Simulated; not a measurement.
# GeW: from a guess to a relaxed structure

The task: take a trial cell of GeW to zero force and stress.

Program: an electronic-structure code. Level of theory: DFT PBE, scalar-relativistic, plane waves, PAW. These are calculated values, not measurements.

2 further runs of the same task are left out: 1 that didn't finish, 1 set aside as unsound or not needed.

## Step 1: The structure to begin with

Symmetry: Fm-3m, No. 225, cubic system. Conventional cell: a = 5.260 Å, b = 5.260 Å, c = 5.260 Å, α = 90.00°, β = 90.00°, γ = 90.00°. Ge (site symmetry m-3m) has 6 W at 2.63 Å as nearest neighbours. W (site symmetry m-3m) is surrounded by 6 Ge at 2.63 Å.

Structure file:

```
CELL_PARAMETERS angstrom
0.00000 2.62988 2.62988
2.62988 0.00000 2.62988
2.62988 2.62988 0.00000
ATOMIC_POSITIONS crystal
Ge 0.50000 0.50000 0.50000
W 0.00000 0.00000 0.00000
```

Recipe of the guess: random cell by space group and Wyckoff sites (Fm-3m, No. 225). The dimensions are guesses.

## Step 2: A first look at the guess

input.yaml reads:

```yaml
crystal:
  lattice:
    - [0.0, 2.62988333, 2.62988333]
    - [2.62988333, 0.0, 2.62988333]
    - [2.62988333, 2.62988333, 0.0]
  atoms:
    - { symbol: Ge, position: [0.5, 0.5, 0.5] }
    - { symbol: W, position: [0.0, 0.0, 0.0] }
basis:
  ecutwfc: 420
kpoints:
  mp_grid: { grid: [6, 6, 6] }
hamiltonian:
  xc: pbe
scf:
  occupations: { method: gaussian, width: 0.1 }
  lower_state_search: "off"
output:
  forces: true
  stress: true
  eigenvalues: true
```

Command:

```bash
$ dft run input.yaml --threads 1 --pin off --max-ram 2048MiB --backend cpu --events-out ev --progress --plain --runs-dir out
```

Output (excerpt; [...] marks lines left out):

```text
Warning: RAYON_NUM_THREADS=1 ignored (pool sized by the plan → 1); use --threads N
[...]
Pseudopotentials: kind: paw
Pseudopotential: Ge, paw, valence charge 14, recommended cutoff 420 eV (normal), Ge.paw
Pseudopotential: W, paw, valence charge 14, recommended cutoff 420 eV (normal), W.paw
Functional definition: PBE
[...]
Crystal: 2 atoms, lattice volume = 36.378 Å³
Basis set: ecut = 420 eV, 725 PW (Γ), exchange–correlation on 50×50×50 points (8 copies of the dense FFT grid, shifted against one another)
Bands: 18, of which v1, the nominal top of the filled ones, is band 14 counted from 1 (13 counted from 0)
Symmetry: 48 space group operations
Space group: Fm-3m (ITA 225), of the structure as read, at distance tolerance 3.3e-5 Å
k-points: 16 of 216
[...]
SCF iter   1: F=—  HF=-14677.972679 eV  |F-HF|=—  |Δ(HF+E_count)|=         —  Δρ=3.64e-3  dr2=1.95e-3  ethr=1.77e-3  ⟨swp⟩=5.4  Hψ=1433  notcnv=0
[...]
SCF iter   6: F=-14677.973316 eV  HF=-14677.973316 eV  |F-HF|=1.98e-9  |Δ(HF+E_count)|=   5.43e-8  Δρ=7.42e-6  dr2=1.85e-8  ethr=3.57e-10  ⟨swp⟩=4.6  Hψ=926  notcnv=0
[...]
SCF converged after 6 iterations
Free energy (F): -14677.973316 eV
[...]
E sigma→0 (E₀):  -14677.962194 eV
Entropy (-TS):   -0.022244 eV (-11.122 meV/atom)
Fermi energy:    15.446143 eV
[...]
--- Forces (eV/Å), atoms counted from 1 ---
  atom   1  Ge     0.00000000    -0.00000000     0.00000000
  atom   2  W     -0.00000000     0.00000000     0.00000000
[...]
--- Stress (GPa, compression-positive) ---
       -8.955809       0.000000       0.000000
        0.000000      -8.955809      -0.000000
        0.000000      -0.000000      -8.955809
  P = ⅓ Tr σ = -8.9558 GPa (-89.558 kbar)
--- Band table (eV; the first three rows and the last of 16) ---
  k-point 0: bands = ["-58.9982", "-23.2121", "-23.2121", "-23.2121", "-8.9748", "-8.9748", "-8.9247", "-8.9247", "-8.9247", "3.5355", "13.9872", "13.9872", "13.9872", "14.6291", "14.6291", "17.7183", "17.7183", "17.7183"]
[...]
```

Wall time 0.73 s (1 thread of Arm Neoverse V2, shared host); peak memory 0.28 GiB.

The probe gives pressure -9.0 GPa, largest force 0.00 eV/Å, gap on this mesh none (metal). A guess like this is first relaxed loosely on the coarse mesh.

## Step 3: Rough relaxation on the coarse mesh

input.yaml, as its differences from that of step 2:

```diff
@@ -21 +21,6 @@
   eigenvalues: true
+relax:
+  adjacent_minimum: "off"
+  f_tol: 0.04
+  max_steps: 70
+  cell: { stress_tol: 0.4 }
```

Command:

```bash
$ dft run input.yaml --threads 1 --pin off --max-ram 2048MiB --backend cpu --events-out ev --progress --plain --runs-dir out
```

Output:

```text
Warning: RAYON_NUM_THREADS=1 ignored (pool sized by the plan → 1); use --threads N
Engine: dft, aarch64-unknown-linux-gnu
[... 4 set-up lines as earlier in the session ...]
  parameter kappa = 0.804
  parameter beta = 0.06672455060314922
  exchange = pbe_x(kappa = kappa, mu = beta*pi^2/3)
  correlation = pbe_c(beta = beta)
Crystal: 2 atoms, lattice volume = 36.378 Å³
Basis set: ecut = 420 eV, 725 PW (Γ), exchange–correlation on 50×50×50 points (8 copies of the dense FFT grid, shifted against one another)
Bands: 18, of which v1, the nominal top of the filled ones, is band 14 counted from 1 (13 counted from 0)
[... 2 set-up lines as earlier in the session ...]
k-points: 16 of 216
Non-local potential: Ge, projectors of the file, l = 0: 2, l = 1: 2, l = 2: 3, l = 3: 1
Non-local potential: W, projectors of the file, l = 0: 3, l = 1: 2, l = 2: 2, l = 3: 1
PAW form: soft (Blöchl's): semilocal exchange-correlation on the pseudo side does not see the compensation charge
PAW one-centre angular grid: Ge, 590 points (default); XC on 64 Gauss nodes
PAW one-centre angular grid: W, 590 points (default); XC on 64 Gauss nodes
Initial density: superposition of atomic densities (neutral atoms: chi_scale 0, normalization atom), corrected by the library's trained network
Initial wavefunctions: pseudopotential atomic-orbital guess
Functional: x = pbe(κ = 0.804, μ = 0.2195149727645171), c = pbe(β = 0.06672455060314922)
SCF iter   1: F=—  HF=-14677.972679 eV  |F-HF|=—  |Δ(HF+E_count)|=         —  Δρ=3.64e-3  dr2=1.95e-3  ethr=1.77e-3  ⟨swp⟩=5.4  Hψ=1433  notcnv=0
preconditioner: auto → Kerker (q_TF=auto, 2.612 Å⁻¹)  [metal: Δε(μ)=0.095 eV  Ē_g=16.626 eV  σ=0.100 eV  W_gap=0.50  n_scr=14 (ndim 8)  ℏωp=27.5 eV  f_vac=0.000  D(μ)=4.45/eV (n_scr^D=58)]
SCF iter   2: F=—  HF=-14677.973064 eV  |F-HF|=—  |Δ(HF+E_count)|=   3.85e-4  Δρ=2.10e-3  dr2=6.62e-4  ethr=6.97e-6  ⟨swp⟩=1.1  Hψ=421  notcnv=0
SCF iter   3: F=—  HF=-14677.973316 eV  |F-HF|=—  |Δ(HF+E_count)|=   2.52e-4  Δρ=2.42e-4  dr2=1.80e-5  ethr=2.37e-6  ⟨swp⟩=2.0  Hψ=351  notcnv=0
SCF iter   4: F=—  HF=-14677.973317 eV  |F-HF|=—  |Δ(HF+E_count)|=   4.80e-7  Δρ=1.06e-4  dr2=2.64e-6  ethr=6.44e-8  ⟨swp⟩=2.0  Hψ=436  notcnv=0
SCF iter   5: F=—  HF=-14677.973316 eV  |F-HF|=—  |Δ(HF+E_count)|=   8.08e-7  Δρ=3.72e-5  dr2=4.25e-7  ethr=9.42e-9  ⟨swp⟩=2.0  Hψ=368  notcnv=0
SCF iter   6: F=-14677.973316 eV  HF=-14677.973316 eV  |F-HF|=1.98e-9  |Δ(HF+E_count)|=   5.43e-8  Δρ=7.42e-6  dr2=1.85e-8  ethr=3.57e-10  ⟨swp⟩=4.6  Hψ=926  notcnv=0
SCF 1 converged in 6 iterations: F = -14677.973316 eV  dr2 = 1.85e-8
relax step   1: F+E_penalty+E_count = -14677.97331576 eV  Δ(F+E_penalty+E_count) = +0.000e0 eV  max|allowed force component| = 1.860e-29 eV/Å  Δτ_max = 0.0000 Å  P = -8.956 GPa  Ω = 36.378 Å³  (6 SCF iters, dr2 threshold 1.00e-7 eV, accepted)
Crystal: 2 atoms, lattice volume = 32.459 Å³
Basis set: ecut = 420 eV, 609 PW (Γ), exchange–correlation on 50×50×50 points (8 copies of the dense FFT grid, shifted against one another)
Initial density: handed on by an earlier stage of this run
Initial wavefunctions: those handed on with the density
iter 1 solved again at ethr=4.81e-6 eV; its pass at ethr=3.10e-3 eV (dr2=1.35e-3 eV) is discarded
SCF iter   1: F=—  HF=-14677.979797 eV  |F-HF|=—  |Δ(HF+E_count)|=         —  Δρ=2.68e-3  dr2=1.36e-3  ethr=4.81e-6  ⟨swp⟩=2.0  Hψ=1835  notcnv=0
preconditioner: auto → none  [insulator: Δε(μ)=0.110 eV  Ē_g=17.277 eV  σ=0.100 eV  W_gap=0.56  n_scr=14 (ndim 8)  ℏωp=29.1 eV  f_vac=0.000  D(μ)=3.23/eV (n_scr^D=50)  ε∞_Penn≈3.8]
SCF iter   2: F=—  HF=-14677.980558 eV  |F-HF|=—  |Δ(HF+E_count)|=   7.62e-4  Δρ=1.36e-3  dr2=3.26e-4  ethr=4.81e-6  ⟨swp⟩=2.1  Hψ=428  notcnv=0
SCF iter   3: F=—  HF=-14677.980890 eV  |F-HF|=—  |Δ(HF+E_count)|=   3.32e-4  Δρ=3.03e-4  dr2=1.76e-5  ethr=1.16e-6  ⟨swp⟩=2.4  Hψ=434  notcnv=0
SCF iter   4: F=—  HF=-14677.980870 eV  |F-HF|=—  |Δ(HF+E_count)|=   1.97e-5  Δρ=5.12e-5  dr2=3.95e-7  ethr=6.29e-8  ⟨swp⟩=2.0  Hψ=434  notcnv=0
iter 5 did not close the SCF: its close was put off for the readings that it lacked (scf_convergence_deferred on its scf_iter line)
SCF iter   5: F=-14677.980870 eV  HF=-14677.980870 eV  |F-HF|=7.69e-9  |Δ(HF+E_count)|=   9.61e-9  Δρ=1.11e-5  dr2=2.14e-8  ethr=1.41e-9  ⟨swp⟩=2.0  Hψ=441  notcnv=0
SCF iter   6: F=-14677.980870 eV  HF=-14677.980870 eV  |F-HF|=5.64e-11  |Δ(HF+E_count)|=   1.16e-9  Δρ=8.06e-7  dr2=5.51e-11  ethr=7.63e-11  ⟨swp⟩=2.4  Hψ=891  notcnv=0
SCF 2 converged in 6 iterations: F = -14677.980870 eV  dr2 = 5.51e-11
relax step   2: F+E_penalty+E_count = -14677.98087038 eV  Δ(F+E_penalty+E_count) = -7.555e-3 eV  max|allowed force component| = 1.801e-29 eV/Å  Δτ_max = 0.0000 Å  P = +10.456 GPa  Ω = 32.459 Å³  energy of the carried Pulay correction = +1.074e-3 eV  (6 SCF iters, dr2 threshold 2.00e-7 eV, accepted)
Crystal: 2 atoms, lattice volume = 34.459 Å³
Basis set: ecut = 420 eV, 645 PW (Γ), exchange–correlation on 50×50×50 points (8 copies of the dense FFT grid, shifted against one another)
iter 1 solved again at ethr=1.65e-6 eV; its pass at ethr=3.10e-3 eV (dr2=4.63e-4 eV) is discarded
SCF iter   1: F=—  HF=-14678.035378 eV  |F-HF|=—  |Δ(HF+E_count)|=         —  Δρ=1.46e-3  dr2=4.55e-4  ethr=1.65e-6  ⟨swp⟩=1.5  Hψ=1817  notcnv=0
preconditioner: auto → none  [insulator: Δε(μ)=0.102 eV  Ē_g=16.932 eV  σ=0.100 eV  W_gap=0.53  n_scr=14 (ndim 8)  ℏωp=28.3 eV  f_vac=0.000  D(μ)=3.85/eV (n_scr^D=58)  ε∞_Penn≈3.8]
SCF iter   2: F=—  HF=-14678.035623 eV  |F-HF|=—  |Δ(HF+E_count)|=   2.45e-4  Δρ=7.32e-4  dr2=1.05e-4  ethr=1.63e-6  ⟨swp⟩=2.0  Hψ=467  notcnv=0
SCF iter   3: F=—  HF=-14678.035722 eV  |F-HF|=—  |Δ(HF+E_count)|=   9.98e-5  Δρ=1.47e-4  dr2=4.31e-6  ethr=3.74e-7  ⟨swp⟩=2.8  Hψ=505  notcnv=0
SCF iter   4: F=—  HF=-14678.035720 eV  |F-HF|=—  |Δ(HF+E_count)|=   2.42e-6  Δρ=2.64e-5  dr2=1.22e-7  ethr=1.54e-8  ⟨swp⟩=2.0  Hψ=431  notcnv=0
iter 5 did not close the SCF: its close was put off for the readings that it lacked (scf_convergence_deferred on its scf_iter line)
SCF iter   5: F=-14678.035720 eV  HF=-14678.035720 eV  |F-HF|=3.45e-9  |Δ(HF+E_count)|=   7.01e-9  Δρ=6.98e-6  dr2=9.18e-9  ethr=4.36e-10  ⟨swp⟩=2.0  Hψ=439  notcnv=0
SCF iter   6: F=-14678.035720 eV  HF=-14678.035720 eV  |F-HF|=1.64e-11  |Δ(HF+E_count)|=  3.71e-10  Δρ=5.19e-7  dr2=2.48e-11  ethr=3.28e-11  ⟨swp⟩=1.9  Hψ=939  notcnv=0
SCF 3 converged in 6 iterations: F = -14678.035720 eV  dr2 = 2.48e-11
relax step   3: F+E_penalty+E_count = -14678.03571994 eV  Δ(F+E_penalty+E_count) = -5.485e-2 eV  max|allowed force component| = 1.528e-29 eV/Å  Δτ_max = 0.0000 Å  P = -0.965 GPa  Ω = 34.459 Å³  energy of the carried Pulay correction = +5.112e-4 eV  (6 SCF iters, dr2 threshold 2.00e-7 eV, accepted)
Crystal: 2 atoms, lattice volume = 34.280 Å³
iter 1 solved again at ethr=2.69e-8 eV; its pass at ethr=3.10e-3 eV (dr2=7.53e-6 eV) is discarded
SCF iter   1: F=—  HF=-14678.036358 eV  |F-HF|=—  |Δ(HF+E_count)|=         —  Δρ=1.21e-4  dr2=3.05e-6  ethr=2.69e-8  ⟨swp⟩=2.4  Hψ=1546  notcnv=0
preconditioner: auto → none  [insulator: Δε(μ)=0.102 eV  Ē_g=16.957 eV  σ=0.100 eV  W_gap=0.53  n_scr=14 (ndim 8)  ℏωp=28.4 eV  f_vac=0.000  D(μ)=3.80/eV (n_scr^D=58)  ε∞_Penn≈3.8]
SCF iter   2: F=—  HF=-14678.036357 eV  |F-HF|=—  |Δ(HF+E_count)|=   9.47e-7  Δρ=6.17e-5  dr2=7.37e-7  ethr=1.09e-8  ⟨swp⟩=2.1  Hψ=424  notcnv=0
iter 3 did not close the SCF: its close was put off for the readings that it lacked (scf_convergence_deferred on its scf_iter line)
SCF iter   3: F=-14678.036357 eV  HF=-14678.036357 eV  |F-HF|=7.83e-8  |Δ(HF+E_count)|=   7.35e-7  Δρ=1.39e-5  dr2=3.96e-8  ethr=2.63e-9  ⟨swp⟩=2.2  Hψ=415  notcnv=0
iter 4 did not close the SCF: its close was put off for the readings that it lacked (scf_convergence_deferred on its scf_iter line)
SCF iter   4: F=-14678.036357 eV  HF=-14678.036357 eV  |F-HF|=2.26e-10  |Δ(HF+E_count)|=   2.82e-8  Δρ=2.44e-6  dr2=9.45e-10  ethr=1.42e-10  ⟨swp⟩=2.0  Hψ=444  notcnv=0
iter 5 did not close the SCF: its close was put off for the readings that it lacked (scf_convergence_deferred on its scf_iter line)
SCF iter   5: F=-14678.036357 eV  HF=-14678.036357 eV  |F-HF|=1.46e-11  |Δ(HF+E_count)|=  1.06e-10  Δρ=4.65e-7  dr2=3.86e-11  ethr=3.37e-12  ⟨swp⟩=2.0  Hψ=439  notcnv=0
SCF iter   6: F=-14678.036357 eV  HF=-14678.036357 eV  |F-HF|=3.64e-12  |Δ(HF+E_count)|=    0.00e0  Δρ=2.71e-8  dr2=1.04e-13  ethr=1.00e-12  ⟨swp⟩=1.0  Hψ=640  notcnv=0
SCF 4 converged in 6 iterations: F = -14678.036357 eV  dr2 = 1.04e-13
relax step   4: F+E_penalty+E_count = -14678.03635746 eV  Δ(F+E_penalty+E_count) = -6.375e-4 eV  max|allowed force component| = 1.617e-29 eV/Å  Δτ_max = 0.0000 Å  P = -0.089 GPa  Ω = 34.280 Å³  energy of the carried Pulay correction = +5.601e-4 eV  (6 SCF iters, dr2 threshold 2.00e-7 eV, accepted)
Initial wavefunctions: pseudopotential atomic-orbital guess (no wavefunctions were taken with the density)
iter 1 solved again at ethr=3.28e-9 eV; its pass at ethr=3.10e-3 eV (dr2=9.19e-7 eV) is discarded
SCF iter   1: F=—  HF=-14678.035766 eV  |F-HF|=—  |Δ(HF+E_count)|=         —  Δρ=1.06e-4  dr2=5.71e-7  ethr=3.28e-9  ⟨swp⟩=3.3  Hψ=2299  notcnv=0
SCF iter   2: F=—  HF=-14678.035763 eV  |F-HF|=—  |Δ(HF+E_count)|=   2.67e-6  Δρ=5.57e-5  dr2=1.99e-7  ethr=2.04e-9  ⟨swp⟩=3.0  Hψ=595  notcnv=0
SCF iter   3: F=—  HF=-14678.035763 eV  |F-HF|=—  |Δ(HF+E_count)|=   9.90e-8  Δρ=1.22e-5  dr2=8.88e-9  ethr=7.12e-10  ⟨swp⟩=2.7  Hψ=526  notcnv=0
iter 4 did not close the SCF: its close was put off for the readings that it lacked (scf_convergence_deferred on its scf_iter line)
SCF iter   4: F=-14678.035763 eV  HF=-14678.035763 eV  |F-HF|=1.60e-10  |Δ(HF+E_count)|=   1.36e-9  Δρ=1.99e-6  dr2=4.05e-10  ethr=3.17e-11  ⟨swp⟩=2.0  Hψ=471  notcnv=0
iter 5 did not close the SCF: its close was put off for the readings that it lacked (scf_convergence_deferred on its scf_iter line)
SCF iter   5: F=-14678.035763 eV  HF=-14678.035763 eV  |F-HF|=0.00e0  |Δ(HF+E_count)|=  1.86e-10  Δρ=2.38e-7  dr2=5.76e-12  ethr=1.44e-12  ⟨swp⟩=2.6  Hψ=434  notcnv=0
SCF iter   6: F=-14678.035763 eV  HF=-14678.035763 eV  |F-HF|=5.46e-12  |Δ(HF+E_count)|=  5.46e-12  Δρ=2.84e-8  dr2=2.34e-13  ethr=1.00e-12  ⟨swp⟩=1.6  Hψ=699  notcnv=0
SCF 5 converged in 6 iterations: F = -14678.035763 eV  dr2 = 2.34e-13
relax step   5: F+E_penalty+E_count = -14678.03576303 eV  Δ(F+E_penalty+E_count) = +5.944e-4 eV  max|allowed force component| = 1.216e-29 eV/Å  Δτ_max = 0.0000 Å  P = -0.086 GPa  Ω = 34.280 Å³  stress off target by 8.56e-2 GPa  SCF on the basis re-selected at this cell (its energy is not comparable with the rows above)  (6 SCF iters)
basis re-selected at this cell: Δ(F+E_penalty+E_count) = +5.944e-4 eV, ΔP = +0.003 GPa vs the last step (what re-selecting the basis moved, of the pressure what is left beyond the Pulay correction that the steps carried, after the strain that the cell walked since its last selection, with what the two solves' SCF thresholds leave and, on support functions, any second-order correction that the steps lacked; it is no measure of the basis error at this ecutwfc). This SCF's stress stands 8.56e-2 GPa from its target on what of the cell is left free (relax.cell.stress_tol is 4.00e-1 GPa) and its largest allowed force component is 1.22e-29 eV/Å (relax.f_tol is 4.00e-2 eV/Å): within both
SCF converged after 6 iterations
Free energy (F): -14678.035763 eV
Harris-Foulkes:  -14678.035763 eV  (|F-HF|=5.46e-12)
Internal energy: -14678.016768 eV  (E = F + TS)
E sigma→0 (E₀):  -14678.026265 eV
Entropy (-TS):   -0.018995 eV (-9.498 meV/atom)
Fermi energy:    16.614990 eV
--- Per-component energies (eV) ---
  E_band       = -203.355943
  E_kinetic    = 562.605039
  E_local      = -2817.322170  (includes V_loc(G=0)·N_el)
  E_nonlocal   = 422.104423
  E_hartree    = 1186.113460
  E_xc         = -342.024945
  E_vxc        = -302.906655  (∫ρ·V_xc dr)
  E_paw        = -10583.687561  (= ΣΔE_a)
  E_vpaw       = -440.063776  (= ΣTr[D̂ρ^β])
  E_aug_tail   = 0.000286  (compensation charges beyond the density's cutoff)
  E_ewald      = -3105.805299
  E_smearing   = -0.018995  (= −TS)
  E_closure    = 0.000000  (closes the sum)
  Σ components = -14678.035763   (vs F -14678.035763, Δ=0.00e0)
--- Forces (eV/Å), atoms counted from 1 ---
  atom   1  Ge     0.00000000    -0.00000000     0.00000000
  atom   2  W     -0.00000000     0.00000000     0.00000000
  max |Σ_I F_I| component: 1.77e-29 eV/Å
--- Stress (GPa, compression-positive) ---
       -0.085572      -0.000000      -0.000000
       -0.000000      -0.085572      -0.000000
       -0.000000      -0.000000      -0.085572
  P = ⅓ Tr σ = -0.0856 GPa (-0.856 kbar)
--- Band table (eV; the first three rows and the last of 16) ---
  k-point 0: bands = ["-57.7654", "-22.0018", "-22.0018", "-22.0018", "-7.8778", "-7.8778", "-7.8187", "-7.8187", "-7.8187", "4.2649", "15.0071", "15.0071", "15.0071", "15.7453", "15.7453", "19.0091", "19.0091", "19.0091"]
  k-point 1: bands = ["-57.7646", "-22.0277", "-22.0065", "-22.0065", "-7.8685", "-7.8685", "-7.8163", "-7.8147", "-7.8147", "4.8023", "13.9929", "14.4943", "14.4943", "15.5634", "15.5634", "18.0541", "20.6972", "20.6972"]
  k-point 2: bands = ["-57.7630", "-22.0789", "-22.0158", "-22.0158", "-7.8501", "-7.8501", "-7.8115", "-7.8064", "-7.8064", "6.2951", "11.5773", "13.3123", "13.3123", "16.4858", "16.4858", "17.6375", "22.7711", "23.3676"]
  k-point 15: bands = ["-57.7612", "-22.0792", "-22.0525", "-22.0430", "-7.8719", "-7.8523", "-7.8189", "-7.8005", "-7.7927", "7.3188", "12.3977", "12.7639", "13.1852", "17.0861", "17.4680", "17.8060", "17.8502", "19.6054"]
--- Relaxed structure (4 steps of the walk, 4 accepted, 1 SCFs on fresh bases) ---
  F+E_penalty+E_count = -14678.03576303 eV   max|allowed force component| = 1.216e-29 eV/Å   (the final SCF, on the basis selected at the relaxed cell)
  cell:  # Å, volume = 34.2804 Å³
    - [-5.606020891531862e-34, 2.578330088937283, 2.578330088937283]
    - [2.578330088937283, -6.114446439474708e-34, 2.578330088937283]
    - [2.578330088937283, 2.578330088937283, -8.663244111269216e-34]
  atoms:
    - { symbol: Ge, position: [0.5, 0.5, 0.5] }
    - { symbol: W, position: [6.10271034468197e-36, -2.2885163792711544e-36, -1.144258189625274e-35] }
```

Run time: 3.8 s. Hardware: 1 thread of Arm Neoverse V2, shared host; peak memory 0.3 GiB.

Relaxation path:

| step | energy from step 1 (eV/cell) | largest force component (eV/Å) | pressure (GPa) | volume (Å³) |
| --- | --- | --- | --- | --- |
| 1 | 0.0000 | 0.0000 | -8.96 | 36.38 |
| 2 | -0.0076 | 0.0000 | 10.46 | 32.46 |
| 3 | -0.0624 | 0.0000 | -0.96 | 34.46 |
| 4 | -0.0630 | 0.0000 | -0.09 | 34.28 |
| 5 | -0.0624 | 0.0000 | -0.09 | 34.28 |

Step 1 is the start. Step 5 repeats the geometry before it on a plane-wave basis chosen anew for that cell, so its energy need not be comparable with the rows above.

Lengths and angles in the start's conventional setting:

|  | before | after | change |
| --- | --- | --- | --- |
| a (Å) | 5.260 | 5.157 | -2.0 % |
| b (Å) | 5.260 | 5.157 | -2.0 % |
| c (Å) | 5.260 | 5.157 | -2.0 % |
| volume (Å³/atom) | 18.19 | 17.14 | -5.8 % |
| shortest distance (Å) | 2.630 | 2.578 | -2.0 % |
| space group (0.01 Å) | Fm-3m | Fm-3m | same |

Forces and stress were held to the start's 48 operations: a distortion of lower symmetry was not tested.

[end of part 1 of 2]
